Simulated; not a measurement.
# LaBi: a single-point run

Wanted: a converged single-point run for LaBi, and a check of what comes out. The structure is shown as the input types it.

Program: an electronic-structure code. Level of theory: density functional or hybrid calculation with the settings of its input, plane waves (as first typed). These are calculated values, not measurements.

5 further runs of the same task are left out: 3 for a known fault of the program, 2 that didn't finish.

### 1 The structure to begin with

Symmetry: Fm-3m, No. 225, cubic system. Conventional cell: a = 6.660 Å, b = 6.660 Å, c = 6.660 Å, α = 90.00°, β = 90.00°, γ = 90.00°. Around La (site symmetry m-3m) lie 6 Bi at 3.33 Å. Around Bi (site symmetry m-3m) lie 6 La at 3.33 Å.

The input asks for a charge of -0.05 e on the cell.

Coordinates:

```cif
data_structure
_symmetry_space_group_name_H-M 'P 1'
_symmetry_Int_Tables_number 1
_cell_length_a 4.7093
_cell_length_b 4.7093
_cell_length_c 4.7093
_cell_angle_alpha 60.000
_cell_angle_beta 60.000
_cell_angle_gamma 60.000
_cell_volume 73.85
loop_
_atom_site_label
_atom_site_type_symbol
_atom_site_fract_x
_atom_site_fract_y
_atom_site_fract_z
_atom_site_occupancy
La1 La 0.00000 0.00000 0.00000 1
Bi1 Bi 0.50000 0.50000 0.50000 1
```

### 2 Running it

File input.yaml:

```yaml
crystal:
  lattice:
    - [0.0, 3.3299842465, 3.3299842465]
    - [3.3299842465, 0.0, 3.3299842465]
    - [3.3299842465, 3.3299842465, 0.0]
  atoms:
    - { symbol: La, position: [0.0, 0.0, 0.0] }
    - { symbol: Bi, position: [0.5, 0.5, 0.5] }
kpoints:
  mp_grid: { grid: [4, 4, 4] }
hamiltonian:
  xc: pbesol
scf:
  occupations: { method: fermi_dirac, width: 0.02 }
  n_extra_bands: 4
  max_iter: 77
output:
  forces: true
  stress: true
  eigenvalues: true
total_charge: -0.05
```

On the command line:

```sh
$ dft run input.yaml --threads 4 --pin off --max-ram 3686MiB --backend cpu --events-out ev --progress --plain --runs-dir out
```

Q: Will this input give a usable result? If not, why, and what should change?

The program finished normally. That alone doesn't make the input a sound one.

Look at the input: total_charge is -0.05. The typed charge changes the electron count, so this is no longer the system that was meant.

To check: delete total_charge (the default then holds).

Of two timed runs behind this (inputs of 2 atoms), the shorter took 0.49 s of wall time and the longer 0.84 s, on 4 threads (processor not recorded). Of these: PBEsol single point, 0.49 s. The program was a development build.
